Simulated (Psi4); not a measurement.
# GaH2O2F (SMILES [OH][Ga]([OH])[F]) at B3LYP/6-31G(d) (spherical functions)

Aim: the vertical ionisation energy of GaH2O2F at B3LYP/6-31G* (spherical functions), from 2 runs. 

Program for the calculation: Psi4 1.11.

3 further runs of the same task are left out: 3 that didn't finish. Runs told in other sessions of the task aren't counted.

### 1 The structure to begin with

GaH2O2F: 6 atoms, total charge 0, spin state singlet. As SMILES, `[OH][Ga]([OH])[F]`. The shape is that of a PBE0-D4/def2-TZVP optimisation. This is one conformer, not always the lowest.

Bond lengths: O1–Ga2 1.769 Å, Ga2–O3 1.762 Å, Ga2–F4 1.743 Å, O1–H5 0.960 Å, O3–H6 0.960 Å. Angles: O1–Ga2–O3 123.2°, O1–Ga2–F4 118.9°, O3–Ga2–F4 117.8°, Ga2–O1–H5 113.2°, Ga2–O3–H6 112.9°.

### 2 The energy at B3LYP/6-31G(d) (spherical functions)

job.dat

```
memory 2200 MB

molecule system {
  0 1
  O     -0.297200     1.351000    -0.574800
  Ga    -0.068200    -0.342400    -0.117600
  O      0.794400    -0.842300     1.335300
  F     -0.722600    -1.588800    -1.144800
  H     -0.788800     1.459000    -1.392800
  H      1.124200    -0.100400     1.848500
  symmetry c1
}

set {
  basis                6-31G*
  puream               true
  e_convergence        1e-09
  d_convergence        1e-08
  scf_type             pk
  dft_radial_points    99
  dft_spherical_points 590
}

energy_value = energy('b3lyp')
```

Command:

```bash
$ psi4 -i job.dat -o job.out -n 1
```

job.out, cut to the lines that bear on the results:

```text
[...]
  Running in c1 symmetry.
[...]
  Nuclear repulsion =  297.914371308642558
[...]
  Multiplicity = 1
[...]
  Nalpha       = 29
  Nbeta        = 29
[...]
    Number of basis functions: 78
[...]
   @RKS iter   1: -2174.37858898707191   -1.85557e+00   3.81455e-02 DIIS/ADIIS
[...]
   @RKS iter  13: -2176.18675263420391   -3.63798e-12   2.22003e-09 DIIS
[...]
    Orbital Energies [Eh]
    ---------------------
    Doubly Occupied:
       1A   -372.584112     2A    -45.975524     3A    -40.733779
       4A    -40.728652     5A    -40.728183     6A    -24.656927
       7A    -19.158977     8A    -19.158728     9A     -5.555884
      10A     -3.844636    11A     -3.835438    12A     -3.834314
      13A     -1.133756    14A     -1.009046    15A     -1.001931
      16A     -0.874043    17A     -0.873271    18A     -0.870252
      19A     -0.860942    20A     -0.859019    21A     -0.527594
      22A     -0.493602    23A     -0.437923    24A     -0.389435
      25A     -0.385362    26A     -0.366501    27A     -0.343944
      28A     -0.338946    29A     -0.319809
[...]
  @RKS Final Energy: -2176.18675263420391
   => Energetics <=
    Nuclear Repulsion Energy =            297.9143713086425578
    One-Electron Energy =               -3625.4389960335643082
    Two-Electron Energy =                1234.8032066577443402
    DFT Exchange-Correlation Energy =     -83.4653345670273836
    Empirical Dispersion Energy =           0.0000000000000000
    VV10 Nonlocal Energy =                  0.0000000000000000
    Total Energy =                      -2176.1867526342043675
[...]
 Multipole Moments:
 ------------------------------------------------------------------------------------
     Multipole            Electronic (a.u.)      Nuclear  (a.u.)        Total (a.u.)
 ------------------------------------------------------------------------------------
 L = 1.  Multiply by 2.5417464519 to convert [e a0] to [Debye]
 Dipole X            :         -0.9521067            0.9789232            0.0268165
 Dipole Y            :         -2.2115881            2.9808926            0.7693046
 Dipole Z            :         -1.4783313            1.4885783            0.0102470
 Magnitude           :                                                    0.7698400
[...]
```

It took 8.7 s on 1 thread of Intel Xeon 6975P-C (Granite Rapids), shared host; peak memory 0.87 GiB.

### 3 The doublet cation: energy and forces at UB3LYP/6-31G(d) (spherical functions)

calc.inp

```
memory 2200 mb

molecule {
  1 2
  O
  Ga 1 R2
  O 2 R3 1 A3
  F 2 R4 3 A4 1 D4
  H 1 R5 2 A5 4 D5
  H 3 R6 2 A6 4 D6

  R2 = 1.76892
  R3 = 1.762072
  A3 = 123.2351
  R4 = 1.742668
  A4 = 117.83571
  D4 = -179.98927
  R5 = 0.960447
  A5 = 113.20602
  D5 = 0.05324
  R6 = 0.960499
  A6 = 112.92419
  D6 = -179.9743
  units angstrom
  symmetry c1
}

set globals {
  basis 6-31G*
  reference uks
  puream true
  e_convergence 1e-09
  d_convergence 1e-08
  scf_type pk
  dft_radial_points 99
  dft_spherical_points 590
  maxiter 100
}

result, w = gradient('b3lyp', return_wfn=True)
oeprop(w, 'WIBERG_LOWDIN_INDICES', 'QUADRUPOLE', 'MULLIKEN_CHARGES', title='B3LYP')
print_variables()
```

Command:

```bash
$ psi4 -n 1 calc.inp calc.out
```

calc.out, cut to the lines that bear on the results:

```text
[...]
  Running in c1 symmetry.
[...]
  Nuclear repulsion =  297.914345323238706
[...]
  Multiplicity = 2
[...]
  Nalpha       = 29
  Nbeta        = 28
[...]
    Number of basis functions: 78
[...]
   @UKS iter   1: -2174.02321457266862   -1.50019e+00   3.77985e-02 ADIIS/DIIS
[...]
   @UKS iter  18: -2175.76370796754918   -5.00222e-12   7.50118e-09 DIIS
[...]
   @S^2 Observed:                7.654759535E-01
[...]
  @UKS Final Energy: -2175.76370796754918
   => Energetics <=
    Nuclear Repulsion Energy =            297.9143453232387060
    One-Electron Energy =               -3609.2895661027150709
    Two-Electron Energy =                1218.7513802002868033
    DFT Exchange-Correlation Energy =     -83.1398673883594057
    Empirical Dispersion Energy =           0.0000000000000000
    VV10 Nonlocal Energy =                  0.0000000000000000
    Total Energy =                      -2175.7637079675491805
  UHF NO Occupations:
  HONO-2 :   27  A 1.9997063
  HONO-1 :   28  A 1.9930663
[...]
  -Total Gradient:
     Atom            X                  Y                   Z
    ------   -----------------  -----------------  -----------------
       1        0.000017920594     0.026058868065     0.022159285459
       2       -0.000002448434    -0.054342720542    -0.032590657937
       3        0.000001913397     0.011362740781    -0.020353767710
       4        0.000004296187     0.013456708109     0.008630703093
       5       -0.000020916990    -0.023238899620     0.014236076235
       6       -0.000000743905     0.026678429695     0.007947451986
[...]
  Mulliken Charges: (a.u.)
   Center  Symbol    Alpha    Beta     Spin     Total
       1     O     4.49641  3.93534  0.56107 -0.43175
       2    GA    14.88432 14.96605 -0.08173  1.14963
       3     O     4.48548  3.92692  0.55856 -0.41240
       4     F     4.66865  4.67758 -0.00893 -0.34623
       5     H     0.23052  0.24505 -0.01453  0.52443
       6     H     0.23462  0.24906 -0.01444  0.51632
   Total alpha = 29.00000, Total beta = 28.00000, Total charge =  1.00000
  Wiberg Bond Indices using Orthogonal Lowdin Orbitals:
[...]
```

It took 20 s on 1 thread of Intel Xeon 6975P-C (Granite Rapids), shared host; peak memory 0.87 GiB.

### 4 Results

Level: B3LYP/6-31G* (spherical functions).

| quantity | value |
| --- | --- |
| singlet GaH2O2F: total energy | -2176.18675 Eh |
| singlet GaH2O2F: dipole moment | 1.96 D |
| singlet GaH2O2F: HOMO energy | -8.70 eV |
| singlet GaH2O2F: LUMO energy | -1.63 eV |
| singlet GaH2O2F: HOMO–LUMO gap | 7.08 eV |
| doublet cation: total energy | -2175.76371 Eh |
| doublet cation: HOMO energy (highest over α and β) | -15.64 eV |
| doublet cation: LUMO energy (lowest over α and β) | -14.35 eV |
| doublet cation: ⟨S²⟩ | 0.765 |
| doublet cation: largest force on an atom | 3.258 eV/Å |
| vertical ionisation energy (to the doublet cation) | 11.512 eV |

What this shows: Removing an electron at fixed nuclei costs 11.51 eV (265 kcal/mol). −ε(HOMO) before ionisation, 8.70 eV, is 2.81 eV below this ionisation energy. Mulliken charges (doublet cation) run from -0.43 on O1 to +1.15 on Ga2; they depend strongly on the basis.
